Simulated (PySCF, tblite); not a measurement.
# C5H10FN: dynamics, then NMR shifts on frames

How do NMR shifts of C5H10FN (`[H]/N=C(\CC)CCF`) change as the atoms move?

Programs: tblite 0.8.0 and PySCF 2.14.0, with density-fitted response routines of our own. Each step states its level of theory. These are calculated values for one molecule in the gas phase, unless marked as measured. Atoms count from 0, in the outputs and in this text.

### Step 1. The molecule as given

17 atoms, charge 0, multiplicity 1; geometry from: GFN2-xTB.

Bonds of the start (Å): C0–C1 1.53, C1–C2 1.51, C2–N3 1.26, C2–C4 1.50, C4–C5 1.52, C5–F6 1.38, C0–H7 1.09, C0–H8 1.09, C0–H9 1.09, C1–H10 1.09, C1–H11 1.09, N3–H12 1.02, C4–H13 1.09, C4–H14 1.09, C5–H15 1.09, C5–H16 1.09.

### Step 2. Dynamics with GFN2-xTB

The job: settings as JSON, then the geometry in Å.

```
{"job": {"kind": "md", "xc": "GFN2-xTB", "basis": "xTB", "temperature": 200, "steps": 2000, "every": 50, "frames": 5}, "charge": 0, "multiplicity": 1}
C      2.229710    -0.237912    -0.056388
C      1.208098     0.524850     0.789416
C     -0.136410     0.599438     0.102778
N     -0.626116     1.620639    -0.445131
C     -0.927284    -0.676347     0.076762
C     -2.307803    -0.482560    -0.531924
F     -2.978776    -1.684045    -0.553299
H      1.946530    -1.281968    -0.162028
H      3.208563    -0.195519     0.415465
H      2.306263     0.202780    -1.048024
H      1.098038     0.029410     1.756432
H      1.575596     1.539720     0.964727
H     -0.045441     2.455840    -0.400698
H     -1.026149    -1.065192     1.093606
H     -0.382815    -1.423138    -0.507059
H     -2.909115     0.213370     0.058140
H     -2.239888    -0.127335    -1.562685
```

Level: GFN2-xTB Langevin dynamics, gas phase.

Run with:

```console
$ OMP_NUM_THREADS=1 python probes_run.py task.json out
```

This one command runs all jobs of the session in turn.

The log of the run:

```text
t/fs     T/K      E/eV
    0.0   172.7   -637.76132
   25.0    97.8   -637.42196
   50.0   138.2   -637.49805
   75.0   132.0   -637.48157
  100.0   110.6   -637.42618
  125.0   180.9   -637.41710
  150.0   130.2   -637.38812
  175.0   180.6   -637.41814
  200.0   184.4   -637.52250
  225.0   181.7   -637.46440
  250.0   163.5   -637.37619
  275.0   179.3   -637.44583
  300.0   199.6   -637.35002
  325.0   231.9   -637.33785
  350.0   225.1   -637.37275
  375.0   203.3   -637.31360
  400.0   172.2   -637.38532
  425.0   162.0   -637.41117
  450.0   103.2   -637.36697
  475.0   162.8   -637.46419
  500.0   206.2   -637.34267
  525.0   224.5   -637.39392
  550.0   225.7   -637.47640
  575.0   185.5   -637.30930
  600.0   166.9   -637.35202
  625.0   196.0   -637.31121
  650.0   201.3   -637.35349
  675.0   252.1   -637.48348
  700.0   191.6   -637.44601
  725.0   193.3   -637.33238
  750.0   198.1   -637.46971
  775.0   165.2   -637.37782
  800.0   228.8   -637.37021
  825.0   140.3   -637.15729
  850.0   257.7   -637.33428
  875.0   173.9   -637.24168
  900.0   251.3   -637.38068
  925.0   179.3   -637.35645
  950.0   187.3   -637.38533
  975.0   215.7   -637.34908
 1000.0   194.2   -637.33361
```

Distance from the start (root mean square after alignment): 0 fs 0.00 Å, 200 fs 0.39 Å, 400 fs 0.47 Å, 600 fs 0.35 Å, 800 fs 0.47 Å, 1000 fs 0.24 Å.

Positions (Å) and forces (eV/Å) at 1000 fs:

```xyz
17

C     1.130    1.026    1.385    0.532   -2.038   -0.311
C    -0.245    1.636    1.591    0.311    0.625   -0.190
C    -1.142    1.110    0.512   -0.383    0.254   -1.400
N    -1.303    1.501   -0.698   -0.350   -1.085    1.754
C    -1.925   -0.075    0.939   -1.404   -0.687   -0.553
C    -2.837   -0.548   -0.215   -1.293    0.969    1.234
F    -3.437   -1.770    0.030   -0.057    0.432    0.356
H     1.103   -0.009    1.789   -0.024    0.322   -0.389
H     1.979    1.454    1.880   -0.012    0.826    0.418
H     1.432    0.932    0.318   -0.512    0.218    0.561
H    -0.654    1.413    2.597    0.343    0.222   -0.594
H    -0.141    2.702    1.429   -0.110    0.487    0.301
H    -0.844    2.316   -1.040    0.657    0.636    0.126
H    -2.532    0.112    1.825   -0.235    0.511   -0.031
H    -1.342   -0.905    1.267    1.030   -0.622   -0.058
H    -3.628    0.255   -0.366    0.581   -1.106    0.055
H    -2.305   -0.695   -1.105    0.926    0.035   -1.281
```

### Step 3. NMR shieldings: 250 fs, PBE0/pcSseg-1

The job: settings as JSON, then the geometry in Å.

```
{"job": {"kind": "nmr", "xc": "PBE0", "basis": "pcSseg-1", "pop": false}, "charge": 0, "multiplicity": 1}
C      1.936800     0.058400    -0.183100
C      0.915300     0.607500     0.851700
C     -0.431000     0.577300     0.176900
N     -0.847500     1.446800    -0.672700
C     -1.359200    -0.545200     0.531200
C     -2.486200    -0.709700    -0.446700
F     -3.370300    -1.733100    -0.206000
H      1.607100    -0.915100    -0.455100
H      2.904600    -0.019000     0.313000
H      2.170800     0.763000    -1.027700
H      0.990900    -0.055500     1.692900
H      1.169800     1.642700     1.149200
H     -0.145300     2.128400    -0.958700
H     -1.846700    -0.404000     1.512500
H     -0.873700    -1.477100     0.673300
H     -3.053400     0.228500    -0.500000
H     -2.126000    -0.871900    -1.422700
```

Level: GIAO PBE0/pcSseg-1 NMR shielding, non-relativistic, gas phase.

The log of the run:

```text
coarse grid: 13784 points
cycle   1  E = -350.5601873957  dE =  6.987e-01  |g| = 5.931e-01  |ddm| = 3.521e+00
cycle   2  E = -350.4944093190  dE =  6.578e-02  |g| = 8.520e-01  |ddm| = 1.323e+00
cycle   3  E = -350.6273169161  dE = -1.329e-01  |g| = 1.493e-01  |ddm| = 8.372e-01
cycle   4  E = -350.6320613684  dE = -4.744e-03  |g| = 5.010e-02  |ddm| = 1.492e-01
cycle   5  E = -350.6325693078  dE = -5.079e-04  |g| = 1.293e-02  |ddm| = 5.151e-02
cycle   6  E = -350.6325979372  dE = -2.863e-05  |g| = 3.671e-03  |ddm| = 1.286e-02
cycle   7  E = -350.6326005557  dE = -2.618e-06  |g| = 5.226e-04  |ddm| = 2.970e-03
final grid: 132360 points
cycle   8  E = -350.6789212270  dE = -4.323e-05  |g| = 8.898e-03  |ddm| = 2.884e-02
cycle   9  E = -350.6789149356  dE =  6.291e-06  |g| = 1.073e-02  |ddm| = 1.650e-02
cycle  10  E = -350.6789401176  dE = -2.518e-05  |g| = 1.189e-03  |ddm| = 8.827e-03
cycle  11  E = -350.6789403329  dE = -2.153e-07  |g| = 2.450e-04  |ddm| = 1.041e-03
cycle  12  E = -350.6789403400  dE = -7.057e-09  |g| = 1.388e-04  |ddm| = 2.896e-04
cycle  13  E = -350.6789403439  dE = -3.923e-09  |g| = 4.201e-05  |ddm| = 1.393e-04
cycle  14  E = -350.6789403443  dE = -3.572e-10  |g| = 7.240e-06  |ddm| = 4.202e-05
converged SCF energy = -350.6789403443

GIAO shielding tensors (ppm)
atom      isotropic    diamagn.    paramagn.     s11        s22        s33       span
  0 C      169.693     246.284     -76.591    152.289    172.088    184.701     32.413
  1 C      149.028     250.482    -101.454    130.903    141.964    174.217     43.313
  2 C       -4.759     254.627    -259.386   -127.554    -14.598    127.876    255.431
  3 N      -80.916     323.738    -404.654   -382.315    -95.352    234.920    617.235
  4 C      151.451     248.757     -97.307    132.171    141.003    181.178     49.008
  5 C      105.444     242.975    -137.530     61.983     82.137    172.212    110.229
  6 F      438.550     466.735     -28.185    399.760    444.061    471.830     72.070
  7 H       31.014      31.340      -0.325     26.393     30.685     35.964      9.571
  8 H       30.500      28.829       1.671     26.247     27.769     37.485     11.238
  9 H       29.611      29.566       0.045     25.654     27.934     35.245      9.590
 10 H       29.863      32.489      -2.626     26.484     29.645     33.461      6.977
 11 H       29.263      30.895      -1.632     26.169     27.344     34.276      8.108
 12 H       21.366      34.392     -13.026     12.461     24.385     27.251     14.790
 13 H       28.691      28.701      -0.010     25.289     28.203     32.580      7.292
 14 H       29.965      32.368      -2.403     26.684     30.704     32.508      5.824
 15 H       26.546      28.520      -1.974     21.098     28.324     30.215      9.117
 16 H       27.836      30.755      -2.918     23.085     29.033     31.391      8.306
```

Wall time 20 s (1 thread of Intel Xeon Platinum 8488C, shared host); peak memory 0.84 GiB.

The references, computed at this level on geometries of the same kind, shield at (ppm): ¹H TMS 31.72, ¹³C TMS 186.9, ¹⁹F CFCl3 170.9, ¹⁵N NH3 267.7. Their shielding less the atom's gives the shift. The references are single molecules in the gas phase, so shifts against H2O, NH3, PH3, H3PO4 or CFCl3 are not on the usual liquid scales and can be off by tens of ppm. Each atom is listed at this fixed geometry, with no averaging over motion; a spectrum would average atoms that exchange fast.

```csv
atoms,environment,σ (ppm),δ (ppm)
C2,"carbon bonded to 2 C, N",-4.8,191.7
C5,"carbon bonded to C, F, 2 H",105.4,81.5
C1,"carbon bonded to 2 C, 2 H",149.0,37.9
C4,"carbon bonded to 2 C, 2 H",151.5,35.5
C0,"carbon bonded to C, 3 H",169.7,17.2
H12,hydrogen on a nitrogen bonded to C,21.37,10.35
H15,"hydrogen on a carbon bonded to C, F",26.55,5.17
H16,"hydrogen on a carbon bonded to C, F",27.84,3.88
H13,hydrogen on a carbon bonded to 2 C,28.69,3.03
H11,hydrogen on a carbon bonded to 2 C,29.26,2.45
H9,hydrogen on a carbon bonded to C,29.61,2.11
H10,hydrogen on a carbon bonded to 2 C,29.86,1.85
H14,hydrogen on a carbon bonded to 2 C,29.97,1.75
H8,hydrogen on a carbon bonded to C,30.50,1.22
H7,hydrogen on a carbon bonded to C,31.01,0.70
N3,"nitrogen bonded to C, H",-80.9,348.6
F6,fluorine bonded to C,438.6,-267.6
```

### Step 4. NMR shieldings: 425 fs, PBE0/pcSseg-1

The job: settings as JSON, then the geometry in Å.

```
{"job": {"kind": "nmr", "xc": "PBE0", "basis": "pcSseg-1", "pop": false}, "charge": 0, "multiplicity": 1}
C      1.980900     0.300900     0.293900
C      0.727900     0.846700     0.963900
C     -0.515900     0.667000     0.079000
N     -0.751900     1.262000    -1.007600
C     -1.468600    -0.448700     0.589800
C     -2.857300    -0.384900    -0.077800
F     -3.518900    -1.581800     0.176400
H      1.774000    -0.659000    -0.124000
H      2.785900     0.231800     0.993100
H      2.261800     1.026100    -0.503600
H      0.480800     0.280500     1.847000
H      0.933700     1.839800     1.291300
H     -0.148000     2.041100    -1.308400
H     -1.691400    -0.376200     1.658300
H     -1.034200    -1.433900     0.372600
H     -3.443400     0.443100     0.311600
H     -2.762400    -0.412600    -1.168300
```

With the program's defaults for keys left out, this is: GIAO PBE0/pcSseg-1 NMR shielding, non-relativistic, gas phase.

The log of the run:

```text
coarse grid: 13784 points
cycle   1  E = -350.5540675276  dE =  6.133e-01  |g| = 6.147e-01  |ddm| = 3.491e+00
cycle   2  E = -350.4861658262  dE =  6.790e-02  |g| = 8.846e-01  |ddm| = 1.243e+00
cycle   3  E = -350.6269542407  dE = -1.408e-01  |g| = 1.323e-01  |ddm| = 7.637e-01
cycle   4  E = -350.6306084294  dE = -3.654e-03  |g| = 5.082e-02  |ddm| = 1.360e-01
cycle   5  E = -350.6311395044  dE = -5.311e-04  |g| = 1.400e-02  |ddm| = 5.026e-02
cycle   6  E = -350.6311740714  dE = -3.457e-05  |g| = 3.603e-03  |ddm| = 1.327e-02
cycle   7  E = -350.6311765784  dE = -2.507e-06  |g| = 5.526e-04  |ddm| = 2.862e-03
final grid: 132360 points
cycle   8  E = -350.6784260894  dE = -4.504e-05  |g| = 9.097e-03  |ddm| = 2.751e-02
cycle   9  E = -350.6784192836  dE =  6.806e-06  |g| = 1.112e-02  |ddm| = 1.578e-02
cycle  10  E = -350.6784455456  dE = -2.626e-05  |g| = 1.222e-03  |ddm| = 8.435e-03
cycle  11  E = -350.6784457743  dE = -2.287e-07  |g| = 2.359e-04  |ddm| = 9.908e-04
cycle  12  E = -350.6784457818  dE = -7.511e-09  |g| = 1.081e-04  |ddm| = 2.310e-04
cycle  13  E = -350.6784457841  dE = -2.299e-09  |g| = 4.092e-05  |ddm| = 1.109e-04
cycle  14  E = -350.6784457844  dE = -3.341e-10  |g| = 7.978e-06  |ddm| = 3.802e-05
converged SCF energy = -350.6784457844

GIAO shielding tensors (ppm)
atom      isotropic    diamagn.    paramagn.     s11        s22        s33       span
  0 C      172.389     247.886     -75.497    158.870    174.494    183.801     24.931
  1 C      151.292     251.889    -100.597    137.068    138.441    178.367     41.299
  2 C       -1.248     254.307    -255.556   -120.820     -3.057    120.132    240.952
  3 N      -87.514     323.723    -411.237   -416.590    -80.577    234.625    651.215
  4 C      138.094     248.033    -109.939    111.212    131.150    171.920     60.709
  5 C       98.824     242.847    -144.023     56.669     78.458    161.344    104.675
  6 F      427.349     468.553     -41.204    381.884    432.973    467.189     85.305
  7 H       31.140      31.796      -0.656     26.820     30.563     36.036      9.217
  8 H       31.058      29.612       1.446     26.776     28.179     38.220     11.444
  9 H       29.962      30.280      -0.318     25.674     28.551     35.661      9.986
 10 H       30.077      33.425      -3.348     25.825     30.681     33.726      7.901
 11 H       30.328      32.048      -1.720     26.678     29.088     35.219      8.541
 12 H       20.259      33.508     -13.250     11.233     23.875     25.667     14.434
 13 H       28.731      30.500      -1.769     24.802     30.031     31.360      6.558
 14 H       28.508      30.895      -2.387     25.528     29.618     30.379      4.851
 15 H       26.907      27.689      -0.781     22.947     28.320     29.456      6.509
 16 H       26.020      28.786      -2.766     20.737     27.201     30.121      9.384
```

Wall time 20 s (1 thread of Intel Xeon Platinum 8488C, shared host); peak memory 0.86 GiB.

Key values: δ C2 188.2, C5 88.1, C4 48.8, C1 35.6, H12 11.46, H16 5.70 ppm.

[end of part 1 of 2]
